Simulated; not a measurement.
# InTe4P: a trial structure relaxed, part 2 of 3

Aim: relax InTe4P from this start, RbAlF4 type (P4/mmm, No. 123), and see where it ends.

DFT PBE, scalar-relativistic, plane waves, PAW.

**3. Rough relaxation on the coarse mesh**

File input.yaml:

```yaml
crystal:
  lattice:
    - [4.522983898, 0.0, 0.0]
    - [0.0, 4.522983898, 0.0]
    - [0.0, 0.0, 7.7959844637]
  atoms:
    - { symbol: In, position: [0.5, 0.5, 0.5] }
    - { symbol: Te, position: [0.5, 0.0, 0.0] }
    - { symbol: Te, position: [0.0, 0.5, 0.0] }
    - { symbol: Te, position: [0.0, 0.0, 0.277] }
    - { symbol: Te, position: [0.0, 0.0, 0.723] }
    - { symbol: P, position: [0.0, 0.0, 0.0] }
basis:
  ecutwfc: 420
kpoints:
  mp_grid: { grid: [4, 4, 2] }
hamiltonian:
  xc: pbe
scf:
  occupations: { method: gaussian, width: 0.1 }
  lower_state_search: "off"
output:
  forces: true
  stress: true
  eigenvalues: true
relax:
  adjacent_minimum: "off"
  f_tol: 0.04
  max_steps: 70
  cell: { stress_tol: 0.4 }
```

The run is started by

```bash
$ dft run input.yaml --threads 1 --pin off --max-ram 2560MiB --backend cpu --events-out ev --progress --plain --runs-dir out
```

The log of the run:

```text
Warning: RAYON_NUM_THREADS=1 ignored (pool sized by the plan → 1); use --threads N
Engine: dft, aarch64-unknown-linux-gnu
Pseudopotentials: kind: paw
Pseudopotential: In, paw, valence charge 13, recommended cutoff 420 eV (normal), In.paw
Pseudopotential: Te, paw, valence charge 16, recommended cutoff 420 eV (normal), Te.paw
Pseudopotential: P, paw, valence charge 5, recommended cutoff 420 eV (normal), P.paw
Functional definition: PBE
  parameter kappa = 0.804
  parameter beta = 0.06672455060314922
  exchange = pbe_x(kappa = kappa, mu = beta*pi^2/3)
  correlation = pbe_c(beta = beta)
Crystal: 6 atoms, lattice volume = 159.485 Å³
Basis set: ecut = 420 eV, 3099 PW (Γ), exchange–correlation on 64×64×108 points (8 copies of the dense FFT grid, shifted against one another)
Bands: 50, of which v1, the nominal top of the filled ones, is band 41 counted from 1 (40 counted from 0)
Symmetry: 16 space group operations
Space group: P4/mmm (ITA 123), of the structure as read, at distance tolerance 5.4e-5 Å
k-points: 12 of 32
Non-local potential: In, projectors of the file, l = 0: 2, l = 1: 2, l = 2: 2, l = 3: 2
Non-local potential: Te, projectors of the file, l = 0: 2, l = 1: 2, l = 2: 2, l = 3: 2
Non-local potential: P, projectors of the file, l = 0: 2, l = 1: 2, l = 2: 2
PAW form: soft (Blöchl's): semilocal exchange-correlation on the pseudo side does not see the compensation charge
PAW one-centre angular grid: In, 590 points (default); XC on 64 Gauss nodes
PAW one-centre angular grid: Te, 590 points (default); XC on 64 Gauss nodes
PAW one-centre angular grid: P, 110 points (default); XC on 64 Gauss nodes
Initial density: superposition of atomic densities (neutral atoms: chi_scale 0, normalization atom), corrected by the library's trained network
Initial wavefunctions: pseudopotential atomic-orbital guess
Functional: x = pbe(κ = 0.804, μ = 0.2195149727645171), c = pbe(β = 0.06672455060314922)
SCF iter   1: F=—  HF=-34264.028451 eV  |F-HF|=—  |Δ(HF+E_count)|=         —  Δρ=6.53e-3  dr2=1.88e-1  ethr=1.77e-3  ⟨swp⟩=8.8  Hψ=2842  notcnv=0  defer=2
preconditioner: auto → LDOS  [insulator: Δε(μ)=0.196 eV  Ē_g=11.439 eV  σ=0.100 eV  W_gap=0.68  n_scr=38 (ndim 8)  ℏωp=19.1 eV  f_vac=0.012  D(μ)=1.64/eV (n_scr^D=2)  ε∞_Penn≈3.8  β→1.0]
SCF iter   2: F=—  HF=-34263.986639 eV  |F-HF|=—  |Δ(HF+E_count)|=   4.18e-2  Δρ=3.04e-3  dr2=7.15e-2  ethr=2.29e-4  ⟨swp⟩=2.8  Hψ=931  notcnv=0  defer=36
SCF iter   3: F=—  HF=-34263.978418 eV  |F-HF|=—  |Δ(HF+E_count)|=   8.22e-3  Δρ=1.34e-3  dr2=3.92e-3  ethr=8.72e-5  ⟨swp⟩=2.0  Hψ=713  notcnv=0  defer=36
SCF iter   4: F=—  HF=-34263.977683 eV  |F-HF|=—  |Δ(HF+E_count)|=   7.35e-4  Δρ=6.05e-4  dr2=1.11e-3  ethr=4.78e-6  ⟨swp⟩=2.0  Hψ=937  notcnv=0  defer=36
SCF iter   5: F=—  HF=-34263.977456 eV  |F-HF|=—  |Δ(HF+E_count)|=   2.27e-4  Δρ=1.54e-4  dr2=1.22e-4  ethr=1.35e-6  ⟨swp⟩=2.0  Hψ=927  notcnv=0  defer=36
SCF iter   6: F=—  HF=-34263.977440 eV  |F-HF|=—  |Δ(HF+E_count)|=   1.68e-5  Δρ=3.07e-5  dr2=5.63e-6  ethr=1.49e-7  ⟨swp⟩=2.0  Hψ=685  notcnv=0  defer=36
SCF iter   7: F=—  HF=-34263.977343 eV  |F-HF|=—  |Δ(HF+E_count)|=   9.62e-5  Δρ=6.91e-6  dr2=2.43e-7  ethr=6.87e-9  ⟨swp⟩=2.0  Hψ=747  notcnv=0  defer=36
SCF iter   8: F=-34263.977343 eV  HF=-34263.977343 eV  |F-HF|=0.00e0  |Δ(HF+E_count)|=   3.09e-8  Δρ=1.22e-6  dr2=1.77e-9  ethr=1.22e-10  ⟨swp⟩=12.3  Hψ=2715  notcnv=0
SCF 1 converged in 8 iterations: F = -34263.977343 eV  dr2 = 1.77e-9
relax step   1: F+E_penalty+E_count = -34263.97734336 eV  Δ(F+E_penalty+E_count) = +0.000e0 eV  max|allowed force component| = 9.420e0 eV/Å  Δτ_max = 0.0000 Å  P = +32.543 GPa  Ω = 159.485 Å³  (8 SCF iters, dr2 threshold 1.00e-7 eV, accepted)
Crystal: 6 atoms, lattice volume = 173.878 Å³
Basis set: ecut = 420 eV, 3371 PW (Γ), exchange–correlation on 64×64×108 points (8 copies of the dense FFT grid, shifted against one another)
Initial density: handed on by an earlier stage of this run
Initial wavefunctions: those handed on with the density
iter 1 solved again at ethr=1.10e-3 eV; its pass at ethr=3.10e-3 eV (dr2=9.04e-1 eV) is discarded
SCF iter   1: F=—  HF=-34268.549775 eV  |F-HF|=—  |Δ(HF+E_count)|=         —  Δρ=1.48e-2  dr2=9.07e-1  ethr=1.10e-3  ⟨swp⟩=1.3  Hψ=3063  notcnv=0
preconditioner: auto → LDOS  [metal: Δε(μ)=0.081 eV  Ē_g=10.959 eV  σ=0.100 eV  W_gap=0.42  n_scr=38 (ndim 8)  ℏωp=18.2 eV  f_vac=0.019  D(μ)=3.65/eV (n_scr^D=20)  β→1.0]
SCF iter   2: F=—  HF=-34268.339331 eV  |F-HF|=—  |Δ(HF+E_count)|=   2.10e-1  Δρ=4.48e-3  dr2=7.93e-2  ethr=1.10e-3  ⟨swp⟩=3.2  Hψ=955  notcnv=0
SCF iter   3: F=—  HF=-34268.332170 eV  |F-HF|=—  |Δ(HF+E_count)|=   7.16e-3  Δρ=1.77e-3  dr2=1.40e-2  ethr=9.67e-5  ⟨swp⟩=2.1  Hψ=891  notcnv=0  defer=16
SCF iter   4: F=—  HF=-34268.330419 eV  |F-HF|=—  |Δ(HF+E_count)|=   1.75e-3  Δρ=8.18e-4  dr2=2.06e-3  ethr=1.71e-5  ⟨swp⟩=2.0  Hψ=938  notcnv=0  defer=16
SCF iter   5: F=—  HF=-34268.329877 eV  |F-HF|=—  |Δ(HF+E_count)|=   5.42e-4  Δρ=2.19e-4  dr2=2.18e-4  ethr=2.52e-6  ⟨swp⟩=2.0  Hψ=939  notcnv=0  defer=16
SCF iter   6: F=—  HF=-34268.329718 eV  |F-HF|=—  |Δ(HF+E_count)|=   1.59e-4  Δρ=3.47e-5  dr2=3.63e-6  ethr=2.66e-7  ⟨swp⟩=2.0  Hψ=722  notcnv=0  defer=16
SCF iter   7: F=-34268.329717 eV  HF=-34268.329717 eV  |F-HF|=8.71e-8  |Δ(HF+E_count)|=   5.79e-7  Δρ=8.62e-6  dr2=1.59e-7  ethr=7.32e-10  ⟨swp⟩=11.7  Hψ=2851  notcnv=0
SCF 2 converged in 7 iterations: F = -34268.329717 eV  dr2 = 1.59e-7
relax step   2: F+E_penalty+E_count = -34268.32971733 eV  Δ(F+E_penalty+E_count) = -4.352e0 eV  max|allowed force component| = 2.960e0 eV/Å  Δτ_max = 0.1949 Å  P = +15.556 GPa  Ω = 173.878 Å³  energy of the carried Pulay correction = -3.391e-3 eV  (7 SCF iters, dr2 threshold 6.00e-7 eV, accepted)
Crystal: 6 atoms, lattice volume = 189.686 Å³
Basis set: ecut = 420 eV, 3719 PW (Γ), exchange–correlation on 64×64×108 points (8 copies of the dense FFT grid, shifted against one another)
iter 1 solved again at ethr=3.30e-4 eV; its pass at ethr=3.10e-3 eV (dr2=2.70e-1 eV) is discarded
SCF iter   1: F=—  HF=-34270.230664 eV  |F-HF|=—  |Δ(HF+E_count)|=         —  Δρ=7.87e-3  dr2=2.73e-1  ethr=3.30e-4  ⟨swp⟩=1.2  Hψ=3104  notcnv=0
preconditioner: auto → LDOS  [metal: Δε(μ)=0.039 eV  Ē_g=10.642 eV  σ=0.100 eV  W_gap=0.21  n_scr=36 (ndim 8)  ℏωp=17.5 eV  f_vac=0.028  D(μ)=4.32/eV (n_scr^D=28)  β→1.0]
SCF iter   2: F=—  HF=-34270.172032 eV  |F-HF|=—  |Δ(HF+E_count)|=   5.86e-2  Δρ=3.41e-3  dr2=3.64e-2  ethr=3.30e-4  ⟨swp⟩=3.2  Hψ=899  notcnv=0
SCF iter   3: F=—  HF=-34270.166259 eV  |F-HF|=—  |Δ(HF+E_count)|=   5.77e-3  Δρ=1.23e-3  dr2=4.60e-3  ethr=4.44e-5  ⟨swp⟩=2.0  Hψ=944  notcnv=0  defer=5
SCF iter   4: F=—  HF=-34270.165457 eV  |F-HF|=—  |Δ(HF+E_count)|=   8.02e-4  Δρ=5.17e-4  dr2=9.24e-4  ethr=5.60e-6  ⟨swp⟩=2.0  Hψ=798  notcnv=0  defer=5
SCF iter   5: F=—  HF=-34270.165240 eV  |F-HF|=—  |Δ(HF+E_count)|=   2.17e-4  Δρ=1.30e-4  dr2=7.50e-5  ethr=1.13e-6  ⟨swp⟩=2.0  Hψ=805  notcnv=0  defer=5
SCF iter   6: F=—  HF=-34270.165118 eV  |F-HF|=—  |Δ(HF+E_count)|=   1.22e-4  Δρ=5.32e-5  dr2=1.37e-5  ethr=9.15e-8  ⟨swp⟩=2.0  Hψ=801  notcnv=0  defer=5
SCF iter   7: F=—  HF=-34270.165116 eV  |F-HF|=—  |Δ(HF+E_count)|=   2.04e-6  Δρ=1.63e-5  dr2=8.10e-7  ethr=1.67e-8  ⟨swp⟩=2.0  Hψ=741  notcnv=0  defer=5
SCF iter   8: F=-34270.165116 eV  HF=-34270.165116 eV  |F-HF|=5.71e-8  |Δ(HF+E_count)|=   1.29e-7  Δρ=6.40e-6  dr2=1.03e-7  ethr=7.32e-10  ⟨swp⟩=10.5  Hψ=2613  notcnv=0
SCF 3 converged in 8 iterations: F = -34270.165116 eV  dr2 = 1.03e-7
relax step   3: F+E_penalty+E_count = -34270.16511570 eV  Δ(F+E_penalty+E_count) = -1.835e0 eV  max|allowed force component| = 1.301e0 eV/Å  Δτ_max = 0.1207 Å  P = +7.470 GPa  Ω = 189.686 Å³  energy of the carried Pulay correction = -6.795e-3 eV  (8 SCF iters, dr2 threshold 6.00e-7 eV, accepted)
[... 12 lines left out ...]
relax step   4: F+E_penalty+E_count = -34270.73334160 eV  Δ(F+E_penalty+E_count) = -5.682e-1 eV  max|allowed force component| = 1.040e0 eV/Å  Δτ_max = 0.0241 Å  P = +1.746 GPa  Ω = 212.716 Å³  energy of the carried Pulay correction = -1.124e-2 eV  (7 SCF iters, dr2 threshold 6.00e-7 eV, accepted)
[... 12 lines left out ...]
relax step   5: F+E_penalty+E_count = -34270.93351043 eV  Δ(F+E_penalty+E_count) = -2.002e-1 eV  max|allowed force component| = 2.661e-1 eV/Å  Δτ_max = 0.1082 Å  P = +0.738 GPa  Ω = 217.672 Å³  energy of the carried Pulay correction = -1.213e-2 eV  (7 SCF iters, dr2 threshold 6.00e-7 eV, accepted)
[... 10 lines left out ...]
relax step   6: F+E_penalty+E_count = -34270.94690330 eV  Δ(F+E_penalty+E_count) = -1.339e-2 eV  max|allowed force component| = 1.058e-1 eV/Å  Δτ_max = 0.0252 Å  P = -0.113 GPa  Ω = 221.829 Å³  energy of the carried Pulay correction = -1.286e-2 eV  (5 SCF iters, dr2 threshold 6.00e-7 eV, accepted)
[... 9 lines left out ...]
relax step   7: F+E_penalty+E_count = -34270.94800216 eV  Δ(F+E_penalty+E_count) = -1.099e-3 eV  max|allowed force component| = 1.847e-2 eV/Å  Δτ_max = 0.0101 Å  P = -0.008 GPa  Ω = 221.299 Å³  energy of the carried Pulay correction = -1.277e-2 eV  (5 SCF iters, dr2 threshold 6.00e-7 eV, accepted)
[... 12 lines left out ...]
relax step   8: F+E_penalty+E_count = -34271.00886705 eV  Δ(F+E_penalty+E_count) = -6.086e-2 eV  max|allowed force component| = 1.925e-2 eV/Å  Δτ_max = 0.0000 Å  P = +0.535 GPa  Ω = 221.299 Å³  stress off target by 7.76e-1 GPa  SCF on the basis re-selected at this cell (its energy is not comparable with the rows above)  (7 SCF iters)
[... 12 lines left out ...]
relax step   9: F+E_penalty+E_count = -34271.01901741 eV  Δ(F+E_penalty+E_count) = -1.015e-2 eV  max|allowed force component| = 2.662e-2 eV/Å  Δτ_max = 0.0050 Å  P = +0.083 GPa  Ω = 225.285 Å³  energy of the carried Pulay correction = -5.647e-4 eV  (6 SCF iters, dr2 threshold 6.00e-7 eV, accepted)
iter 1 solved again at ethr=3.20e-7 eV; its pass at ethr=3.10e-3 eV (dr2=2.62e-4 eV) is discarded
SCF iter   1: F=—  HF=-34271.017779 eV  |F-HF|=—  |Δ(HF+E_count)|=         —  Δρ=1.50e-4  dr2=1.54e-6  ethr=3.20e-7  ⟨swp⟩=3.9  Hψ=4186  notcnv=0
preconditioner: auto → LDOS  [metal: Δε(μ)=0.042 eV  Ē_g=10.143 eV  σ=0.100 eV  W_gap=0.23  n_scr=44 (ndim 8)  ℏωp=16.0 eV  f_vac=0.074  D(μ)=5.38/eV (n_scr^D=36)  β→1.0]
SCF iter   2: F=—  HF=-34271.019566 eV  |F-HF|=—  |Δ(HF+E_count)|=   1.79e-3  Δρ=1.07e-5  dr2=2.89e-7  ethr=1.88e-9  ⟨swp⟩=2.6  Hψ=1140  notcnv=0
SCF iter   3: F=—  HF=-34271.019565 eV  |F-HF|=—  |Δ(HF+E_count)|=   4.94e-7  Δρ=4.88e-6  dr2=5.25e-8  ethr=3.52e-10  ⟨swp⟩=2.0  Hψ=1088  notcnv=0
SCF iter   4: F=—  HF=-34271.019565 eV  |F-HF|=—  |Δ(HF+E_count)|=   4.24e-7  Δρ=1.46e-6  dr2=8.18e-9  ethr=6.41e-11  ⟨swp⟩=2.0  Hψ=1086  notcnv=0
SCF iter   5: F=-34271.019565 eV  HF=-34271.019565 eV  |F-HF|=4.06e-9  |Δ(HF+E_count)|=   1.79e-8  Δρ=6.86e-7  dr2=1.18e-9  ethr=4.68e-12  ⟨swp⟩=7.8  Hψ=2380  notcnv=0
SCF 10 converged in 5 iterations: F = -34271.019565 eV  dr2 = 1.18e-9
relax step  10: F+E_penalty+E_count = -34271.01956548 eV  Δ(F+E_penalty+E_count) = -5.481e-4 eV  max|allowed force component| = 2.653e-2 eV/Å  Δτ_max = 0.0000 Å  P = +0.082 GPa  Ω = 225.285 Å³  stress off target by 2.11e-1 GPa  SCF on the basis re-selected at this cell (its energy is not comparable with the rows above)  (5 SCF iters)
basis re-selected at this cell: Δ(F+E_penalty+E_count) = -5.481e-4 eV, ΔP = -0.001 GPa vs the last step (what re-selecting the basis moved, of the pressure what is left beyond the Pulay correction that the steps carried, after the strain that the cell walked since its last selection, with what the two solves' SCF thresholds leave and, on support functions, any second-order correction that the steps lacked; it is no measure of the basis error at this ecutwfc). This SCF's stress stands 2.11e-1 GPa from its target on what of the cell is left free (relax.cell.stress_tol is 4.00e-1 GPa) and its largest allowed force component is 2.65e-2 eV/Å (relax.f_tol is 4.00e-2 eV/Å): within both
SCF converged after 5 iterations
Free energy (F): -34271.019565 eV
Harris-Foulkes:  -34271.019565 eV  (|F-HF|=4.06e-9)
Internal energy: -34270.992670 eV  (E = F + TS)
E sigma→0 (E₀):  -34271.006118 eV
Entropy (-TS):   -0.026895 eV (-4.483 meV/atom)
Fermi energy:    5.792683 eV
--- Per-component energies (eV) ---
  E_band       = -1291.129623
  E_kinetic    = 1026.462366
  E_local      = -7726.156937  (includes V_loc(G=0)·N_el)
  E_nonlocal   = -842.303176
  E_hartree    = 4321.361683
  E_xc         = -771.233191
  E_vxc        = -572.087807  (∫ρ·V_xc dr)
  E_paw        = -23366.733219  (= ΣΔE_a)
  E_vpaw       = -1819.766757  (= ΣTr[D̂ρ^β])
  E_aug_tail   = -0.000669  (compensation charges beyond the density's cutoff)
  E_ewald      = -6912.389527
  E_smearing   = -0.026895  (= −TS)
  E_closure    = 0.000000  (closes the sum)
  Σ components = -34271.019565   (vs F -34271.019565, Δ=0.00e0)
--- Forces (eV/Å), atoms counted from 1 ---
  atom   1  In    -0.00000000    -0.00000000     0.00000000
  atom   2  Te     0.00000000    -0.00000000     0.00000000
  atom   3  Te     0.00000000    -0.00000000     0.00000000
  atom   4  Te     0.00000000     0.00000000     0.02652800
  atom   5  Te    -0.00000000     0.00000000    -0.02652800
  atom   6  P      0.00000000     0.00000000     0.00000000
  max |Σ_I F_I| component: 3.47e-18 eV/Å
--- Stress (GPa, compression-positive) ---
        0.017052      -0.000000       0.000000
       -0.000000       0.017052      -0.000000
        0.000000      -0.000000       0.211452
  P = ⅓ Tr σ = 0.0819 GPa (0.819 kbar)
--- Band table (eV; the first three rows and the last of 12) ---
  k-point 0: bands = ["-30.9623", "-30.8996", "-30.8921", "-30.8666", "-30.8590", "-30.8590", "-30.8513", "-30.8489", "-30.8276", "-30.8276", "-30.8072", "-30.8072", "-30.7014", "-30.7004", "-30.6983", "-30.6970", "-30.6939", "-30.6939", "-30.6899", "-30.6844", "-8.6885", "-8.6818", "-8.6818", "-8.6766", "-8.6730", "-7.7235", "-5.2791", "-4.3926", "-4.0743", "-1.8367", "0.0142", "0.0142", "1.9438", "2.5142", "3.5330", "4.0637", "4.0637", "5.0718", "5.0718", "5.1343", "5.1903", "5.4964", "5.4964", "8.6089", "9.3761", "9.3761", "9.9979", "10.1692", "10.9399", "11.9742"]
  k-point 1: bands = ["-30.9618", "-30.9001", "-30.8921", "-30.8666", "-30.8595", "-30.8595", "-30.8513", "-30.8487", "-30.8261", "-30.8261", "-30.8081", "-30.8081", "-30.7014", "-30.7001", "-30.6983", "-30.6974", "-30.6939", "-30.6939", "-30.6899", "-30.6843", "-8.6885", "-8.6818", "-8.6818", "-8.6766", "-8.6730", "-7.6492", "-5.8354", "-4.0742", "-3.6671", "-1.3242", "0.0331", "0.0331", "0.1052", "1.8978", "3.6568", "3.6568", "5.1630", "5.2128", "5.5029", "5.5029", "5.7936", "5.7936", "7.6590", "8.0902", "8.1365", "9.0674", "9.0674", "10.1973", "10.6402", "10.7810"]
  k-point 2: bands = ["-30.9622", "-30.8984", "-30.8932", "-30.8644", "-30.8590", "-30.8589", "-30.8535", "-30.8489", "-30.8276", "-30.8268", "-30.8079", "-30.8072", "-30.7014", "-30.7003", "-30.6984", "-30.6970", "-30.6939", "-30.6938", "-30.6891", "-30.6852", "-8.6877", "-8.6825", "-8.6817", "-8.6754", "-8.6738", "-7.5322", "-5.2528", "-4.5509", "-4.3584", "-2.5002", "0.1235", "1.5722", "1.8688", "2.6107", "3.5809", "3.7116", "4.1902", "4.4737", "4.8703", "5.1134", "5.2137", "5.2573", "6.4267", "8.1285", "8.5348", "8.6965", "9.6167", "11.0822", "11.5789", "11.8214"]
  k-point 11: bands = ["-30.9619", "-30.8958", "-30.8958", "-30.8590", "-30.8590", "-30.8589", "-30.8589", "-30.8490", "-30.8260", "-30.8260", "-30.8100", "-30.8074", "-30.7016", "-30.6999", "-30.6983", "-30.6970", "-30.6949", "-30.6927", "-30.6871", "-30.6871", "-8.6858", "-8.6827", "-8.6827", "-8.6797", "-8.6720", "-6.4631", "-5.7140", "-5.1558", "-5.1558", "-2.7958", "0.4958", "1.9626", "2.4753", "2.4753", "2.4808", "4.7972", "4.7972", "5.1092", "5.2860", "5.2860", "5.9334", "5.9334", "6.3123", "7.1305", "8.0248", "8.2525", "8.5693", "9.1842", "9.1842", "10.4834"]
--- Relaxed structure (8 steps of the walk, 8 accepted, 2 SCFs on fresh bases) ---
  F+E_penalty+E_count = -34271.01956548 eV   max|allowed force component| = 2.653e-2 eV/Å   (the final SCF, on the basis selected at the relaxed cell)
  cell:  # Å, volume = 225.2849 Å³
    - [5.269436939724271, -6.023604451805934e-34, 0.0]
    - [-6.023604451805934e-34, 5.269436939724271, 0.0]
    - [0.0, 0.0, 8.113415731832777]
  atoms:
    - { symbol: In, position: [0.49999999999999994, 0.49999999999999994, 0.5] }
    - { symbol: Te, position: [0.49999999999999994, -2.7306149195226408e-36, 0.0] }
    - { symbol: Te, position: [-3.714745169705931e-36, 0.49999999999999994, 0.0] }
    - { symbol: Te, position: [-2.3840901835426155e-36, -1.7326236799001572e-36, 0.3256996208045379] }
    - { symbol: Te, position: [-1.0534351973792952e-36, -4.851346303720441e-37, 0.674300379195462] }
    - { symbol: P, position: [-5.0454001558692575e-36, -1.3999599333593271e-36, 0.0] }
```

Wall time 77 s (1 thread of Arm Neoverse V1, shared host); peak memory 0.5 GiB.

The steps of the relaxation:

| step | energy from step 1 (eV/cell) | largest force component (eV/Å) | pressure (GPa) | volume (Å³) |
| --- | --- | --- | --- | --- |
| 1 | 0.0000 | 9.4200 | 32.54 | 159.49 |
| 2 | -4.3524 | 2.9601 | 15.56 | 173.88 |
| 3 | -6.1878 | 1.3006 | 7.47 | 189.69 |
| 4 | -6.7560 | 1.0404 | 1.75 | 212.72 |
| 5 | -6.9562 | 0.2661 | 0.74 | 217.67 |
| 6 | -6.9696 | 0.1058 | -0.11 | 221.83 |
| 7 | -6.9707 | 0.0185 | -0.01 | 221.30 |
| 8 | -7.0315 | 0.0192 | 0.53 | 221.30 |
| 9 | -7.0417 | 0.0266 | 0.08 | 225.28 |
| 10 | -7.0422 | 0.0265 | 0.08 | 225.28 |

Step 1 is the start. Steps 8, 10 each repeat the geometry before them on a plane-wave basis chosen anew, so the energy can jump there without any move.

|  | before | after | change |
| --- | --- | --- | --- |
| a (Å) | 4.523 | 5.269 | +16.5 % |
| b (Å) | 4.523 | 5.269 | +16.5 % |
| c (Å) | 7.796 | 8.113 | +4.1 % |
| volume (Å³/atom) | 26.58 | 37.55 | +41.3 % |
| shortest distance (Å) | 2.159 | 2.635 | +22.0 % |
| space group (0.01 Å) | P4/mmm | P4/mmm | same |

Forces and stress were held to the start's 16 operations: a distortion of lower symmetry was not tested.

(Continued in part 3 of 3.)
